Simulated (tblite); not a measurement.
# One shape, several levels: B2H2Br2O (SMILES BOB(Br)Br)

We compute a comparison of 3 runs (GFN1-xTB, GFN2-xTB, IPEA1-xTB) of B2H2Br2O. 

Program for the calculation: tblite 0.8.0.

22 further runs of the same task are left out: 22 set aside as unsound or not needed.

### 1 The molecule

B2H2Br2O: 7 atoms, total charge 0, spin state singlet. As SMILES, `BOB(Br)Br`. One bond was lengthened or shortened from a relaxed shape.

Bond lengths: B1–O2 1.312 Å, O2–B3 1.293 Å, B3–Br4 1.901 Å, B3–Br5 1.900 Å, B1–H6 1.350 Å, B1–H7 1.174 Å. Angles: B1–O2–B3 179.5°, O2–B3–Br4 120.5°, O2–B3–Br5 120.4°, Br4–B3–Br5 119.1°, O2–B1–H6 118.4°, O2–B1–H7 118.4°, H6–B1–H7 123.2°.

### 2 Energy and forces at GFN1-xTB (run 1)

Input file xtb_job.py:

```python
"""GFN1-xTB energy and gradient with ASE"""
import json
import numpy as np
from ase import Atoms
from ase.units import Bohr
from tblite.ase import TBLite
from ase.units import Debye

mol = Atoms(["B", "O", "B", "Br", "Br", "H", "H"], positions=Bohr * np.array([
    [0.146395, -0.153591, 2.532492],
    [-0.236992, -0.160205, 0.082311],
    [-0.603221, -0.185981, -2.333931],
    [0.893612, -2.732576, -4.376876],
    [-2.632334, 2.334876, -3.889534],
    [2.134899, 1.156380, 3.446388],
    [-1.258900, -1.284290, 3.823798],
]))
start = mol.get_positions()

mol.calc = TBLite(method="GFN1-xTB", multiplicity=1, accuracy=0.1)
print(f"Potential energy: {mol.get_potential_energy():.6f} eV")
print(f"Dipole: {np.linalg.norm(mol.get_dipole_moment()) / Debye:.4f} D")
for a, q in zip(mol, mol.get_charges()):
    print(f"{a.symbol}{a.index + 1} {q:+.4f}")
print("Forces (eV/angstrom):")
for a, F in zip(mol, mol.get_forces()):
    print(f"{a.symbol:<2} {F[0]:11.6f} {F[1]:11.6f} {F[2]:11.6f}")
json.dump(dict(energy=mol.get_potential_energy(), forces=mol.get_forces().tolist(), dipole=mol.get_dipole_moment().tolist(), charges=mol.get_charges().tolist(),
               symbols=mol.get_chemical_symbols(), start=start.tolist(), final=mol.positions.tolist()), open("results.json", "w"))
```

On the command line:

```sh
$ python xtb_job.py
```

The program printed:

```text
------------------------------------------------------------
  cycle        total energy    energy error   density error
------------------------------------------------------------
      1     -16.29977981452  -1.6417142E+01   5.6681039E-01
      2     -16.44841318381  -1.4863337E-01   3.0932717E-01
      3     -16.45050068618  -2.0875024E-03   1.3973771E-01
      4     -16.45185566900  -1.3549828E-03   3.6553907E-02
      5     -16.45356225635  -1.7065874E-03   7.3153810E-03
      6     -16.45364906013  -8.6803777E-05   2.0096704E-03
      7     -16.45365464738  -5.5872536E-06   5.6392171E-04
      8     -16.45365508338  -4.3600041E-07   7.6820688E-05
      9     -16.45365509007  -6.6864274E-09   1.9789155E-05
     10     -16.45365509067  -5.9835870E-10   1.1532175E-05
     11     -16.45365509085  -1.8307134E-10   2.8323902E-06
     12     -16.45365509086  -1.1834089E-11   2.0257015E-07
------------------------------------------------------------

 total:                                   0.010 sec
Potential energy: -447.726760 eV
Dipole: 1.3486 D
B1 +0.4011
O2 -0.4082
B3 +0.4607
Br4 -0.1312
Br5 -0.1311
H6 -0.1096
H7 -0.0818
Forces (eV/angstrom):
B     1.928525    1.213841    1.464484
O     0.256793    0.074720    0.994180
B    -0.060858    0.015850   -0.638570
Br    0.696264   -1.160080   -0.779566
Br   -0.918000    1.151926   -0.570471
H    -1.861429   -1.233100   -0.814310
H    -0.041294   -0.063157    0.344254
```

Run time: 0.41 s. Hardware: 1 thread of Intel Xeon at 2.50GHz (Skylake/Cascade Lake), shared host.

### 3 Energy and gradient at GFN2-xTB (run 2)

Input file input.xyz:

```xyz
7

B      0.077469    -0.081277     1.340137
O     -0.125411    -0.084777     0.043557
B     -0.319211    -0.098417    -1.235063
Br     0.472879    -1.446017    -2.316143
Br    -1.392971     1.235563    -2.058253
H      1.129740     0.611930     1.823750
H     -0.666181    -0.679617     2.023467
```

Input file run.py:

```python
# GFN2-xTB energy and gradient
import json
import numpy as np
from tblite.interface import Calculator
from tblite.interface import symbols_to_numbers

symbols = list(map(str, np.loadtxt("input.xyz", skiprows=2, usecols=0, dtype=str, ndmin=1)))
numbers = np.array(symbols_to_numbers(symbols))
positions = np.loadtxt("input.xyz", skiprows=2, usecols=(1, 2, 3), ndmin=2) / 0.5291772

tb = Calculator("GFN2-xTB", numbers, positions, charge=0, uhf=0)
tb.set("accuracy", 0.1)
wfn = tb.singlepoint()

print(f"Total energy: {wfn.get('energy') * 2625.4996:.8f} kJ/mol")
eps = np.atleast_2d(wfn.get("orbital-energies")) * 27.211386
occ = np.atleast_2d(wfn.get("orbital-occupations"))
filled = occ.sum(axis=0) if eps.shape[0] == 1 else occ[0]
homo = np.nonzero(filled > 0.5)[0].max()
print(f"HOMO {eps[0, homo]:.4f} eV")
if homo + 1 < eps.shape[1]:
    print(f"LUMO {eps[0, homo + 1]:.4f} eV, gap {eps[0, homo + 1] - eps[0, homo]:.4f} eV")
mu = wfn.get("dipole") * 2.541746
print(f"Dipole moment: {np.linalg.norm(mu):.4f} D, components " + " ".join(f"{c:.4f}" for c in mu))
q = wfn.get("charges")
g = wfn.get("gradient")
print("atom     charge      dE/dx        dE/dy        dE/dz   (Eh/bohr)")
for i, s in enumerate(symbols):
    print(f"{s:<2}{i + 1:<3} {q[i]:9.4f} {g[i, 0]:12.7f} {g[i, 1]:12.7f} {g[i, 2]:12.7f}")
print(f"gradient norm {np.linalg.norm(g):.6f} Eh/bohr")
out = {k: np.asarray(wfn.get(k)).tolist() for k in ("energy", "gradient", "charges", "dipole", "orbital-energies", "orbital-occupations")}
out.update(symbols=symbols, positions=(positions * 0.529177210903).tolist())
json.dump(out, open("results.json", "w"))
```

On the command line:

```sh
$ python run.py
```

The program printed:

```text
------------------------------------------------------------
  cycle        total energy    energy error   density error
------------------------------------------------------------
      1     -15.48106527603  -1.5553194E+01   3.9606261E-01
      2     -15.75287808229  -2.7181281E-01   3.2128155E-01
      3     -15.83117465934  -7.8296577E-02   1.6868890E-01
      4     -15.84136238568  -1.0187726E-02   8.8084840E-02
      5     -15.87471885498  -3.3356469E-02   3.5633178E-02
      6     -15.87490939672  -1.9054174E-04   1.9952369E-02
      7     -15.87536761968  -4.5822296E-04   1.2861593E-02
      8     -15.87579276582  -4.2514614E-04   5.5269974E-03
      9     -15.87586174116  -6.8975340E-05   3.4251074E-03
     10     -15.87591048327  -4.8742104E-05   8.2945043E-04
     11     -15.87591090329  -4.2002513E-07   4.3660635E-04
     12     -15.87591149495  -5.9165963E-07   1.1084281E-04
     13     -15.87591146754   2.7406884E-08   9.3511795E-05
     14     -15.87591150403  -3.6487570E-08   1.2155915E-05
     15     -15.87591150413  -9.4878772E-11   2.4562316E-06
     16     -15.87591150413  -2.3270275E-12   1.3454228E-06
------------------------------------------------------------

 total:                                   0.011 sec
Total energy: -41682.19930373 kJ/mol
HOMO -11.9199 eV
LUMO -7.3483 eV, gap 4.5716 eV
Dipole moment: 4.4598 D, components 0.5244 -0.0723 4.4283
atom     charge      dE/dx        dE/dy        dE/dz   (Eh/bohr)
B 1      0.3438   -0.0296032   -0.0200421   -0.0100249
O 2     -0.2811   -0.0030875   -0.0010085   -0.0072835
B 3      0.4756   -0.0003775   -0.0005551    0.0015750
Br4     -0.1930    0.0002472   -0.0002049   -0.0002830
Br5     -0.1927    0.0000156    0.0002902   -0.0000870
H 6     -0.0907    0.0352240    0.0231925    0.0169868
H 7     -0.0620   -0.0024186   -0.0016719   -0.0008833
gradient norm 0.059346 Eh/bohr
```

It took 0.37 s on 1 thread of Intel Xeon at 2.50GHz (Skylake/Cascade Lake), shared host.

### 4 Energy and forces at IPEA1-xTB (run 3)

Input file run.py:

```python
import json
import numpy as np
from tblite.interface import Calculator

symbols = ["B", "O", "B", "Br", "Br", "H", "H"]
numbers = np.array([5, 8, 5, 35, 35, 1, 1])
positions = np.array([  # bohr
    [0.146395, -0.153591, 2.532492],
    [-0.236992, -0.160205, 0.082311],
    [-0.603221, -0.185981, -2.333931],
    [0.893612, -2.732576, -4.376876],
    [-2.632334, 2.334876, -3.889534],
    [2.134899, 1.156380, 3.446388],
    [-1.258900, -1.284290, 3.823798],
])

calculator = Calculator("IPEA1-xTB", numbers, positions, charge=0, uhf=0)
calculator.set("accuracy", 0.1)
calculator.add("spin-polarization", 1.0)
result = calculator.singlepoint()

print(f"E(total): {result.get('energy'):.8f} Eh")
eps = np.atleast_2d(result.get("orbital-energies")) * 27.211386
occ = np.atleast_2d(result.get("orbital-occupations"))
filled = occ.sum(axis=0) if eps.shape[0] == 1 else occ[0]
homo = np.nonzero(filled > 0.5)[0].max()
print(f"HOMO {eps[0, homo]:.4f} eV")
if homo + 1 < eps.shape[1]:
    print(f"LUMO {eps[0, homo + 1]:.4f} eV, gap {eps[0, homo + 1] - eps[0, homo]:.4f} eV")
mu = result.get("dipole") * 2.541746
print(f"dipole: {np.linalg.norm(mu):.4f} D, components " + " ".join(f"{c:.4f}" for c in mu))
q = result.get("charges")
g = result.get("gradient")
print("atom     charge      dE/dx        dE/dy        dE/dz   (Eh/bohr)")
for i, s in enumerate(symbols):
    print(f"{s:<2}{i + 1:<3} {q[i]:9.4f} {g[i, 0]:12.7f} {g[i, 1]:12.7f} {g[i, 2]:12.7f}")
print(f"gradient norm {np.linalg.norm(g):.6f} Eh/bohr")
out = {k: np.asarray(result.get(k)).tolist() for k in ("energy", "gradient", "charges", "dipole", "orbital-energies", "orbital-occupations")}
out.update(symbols=symbols, positions=(positions * 0.529177210903).tolist())
json.dump(out, open("results.json", "w"))
```

On the command line:

```sh
$ python run.py
```

The program printed:

```text
------------------------------------------------------------
  cycle        total energy    energy error   density error
------------------------------------------------------------
      1     -16.79893959882  -1.6955406E+01   3.5066846E-01
      2     -16.91332892344  -1.1438932E-01   2.3842264E-01
      3     -16.93669561510  -2.3366692E-02   1.2511370E-01
      4     -16.97626273260  -3.9567118E-02   9.5230332E-03
      5     -16.97705930267  -7.9657007E-04   3.3636055E-03
      6     -16.97714918628  -8.9883603E-05   8.2903566E-04
      7     -16.97715180242  -2.6161455E-06   2.6144521E-04
      8     -16.97715189011  -8.7691468E-08   3.3734875E-05
      9     -16.97715189833  -8.2151033E-09   5.2663517E-06
     10     -16.97715189848  -1.5351631E-10   4.8398900E-07
------------------------------------------------------------

 total:                                   0.026 sec
E(total): -16.97715190 Eh
HOMO -12.8463 eV
LUMO -7.6097 eV, gap 5.2367 eV
dipole: 0.8805 D, components -0.0346 -0.1156 0.8722
atom     charge      dE/dx        dE/dy        dE/dz   (Eh/bohr)
B 1      0.0532   -0.0563470   -0.0373240   -0.0262328
O 2     -0.1509   -0.0069603   -0.0016459   -0.0281741
B 3      0.1119    0.0026063   -0.0001801    0.0206612
Br4     -0.0202   -0.0090223    0.0147809    0.0096835
Br5     -0.0201    0.0117570   -0.0148460    0.0070894
H 6      0.0085    0.0519417    0.0341100    0.0257695
H 7      0.0176    0.0060247    0.0051052   -0.0087968
gradient norm 0.109557 Eh/bohr
```

It took 0.41 s on 1 thread of Intel Xeon at 2.50GHz (Skylake/Cascade Lake), shared host.

### 5 The series

| run | level | spin polarization | energy (Eh) | dipole moment (D) | largest force (eV/Å) | wall time |
| --- | --- | --- | --- | --- | --- | --- |
| 1 | GFN1-xTB | – | -16.453655 | 1.35 | 2.709 | 0.41 s |
| 2 | GFN2-xTB | – | -15.875912 | 4.46 | 2.338 | 0.37 s |
| 3 | IPEA1-xTB | 1 | -16.977152 | 0.88 | 3.728 | 0.41 s |

### 6 Results

| quantity | value |
| --- | --- |
| run 3: total energy | -16.97715 Eh |
| run 3: dipole moment | 0.88 D |
| run 3: HOMO energy | -12.85 eV |
| run 3: LUMO energy | -7.61 eV |
| run 3: HOMO–LUMO gap | 5.24 eV |
| run 3: largest force on an atom | 3.728 eV/Å |

**Reading.** The dipole moment (its size) runs from 0.88 D (IPEA1-xTB) to 4.46 D (GFN2-xTB). Force-field and semi-empirical energies have zeros of their own, so their totals don't compare. All runs together took 1.2 s, the longest 0.41 s.
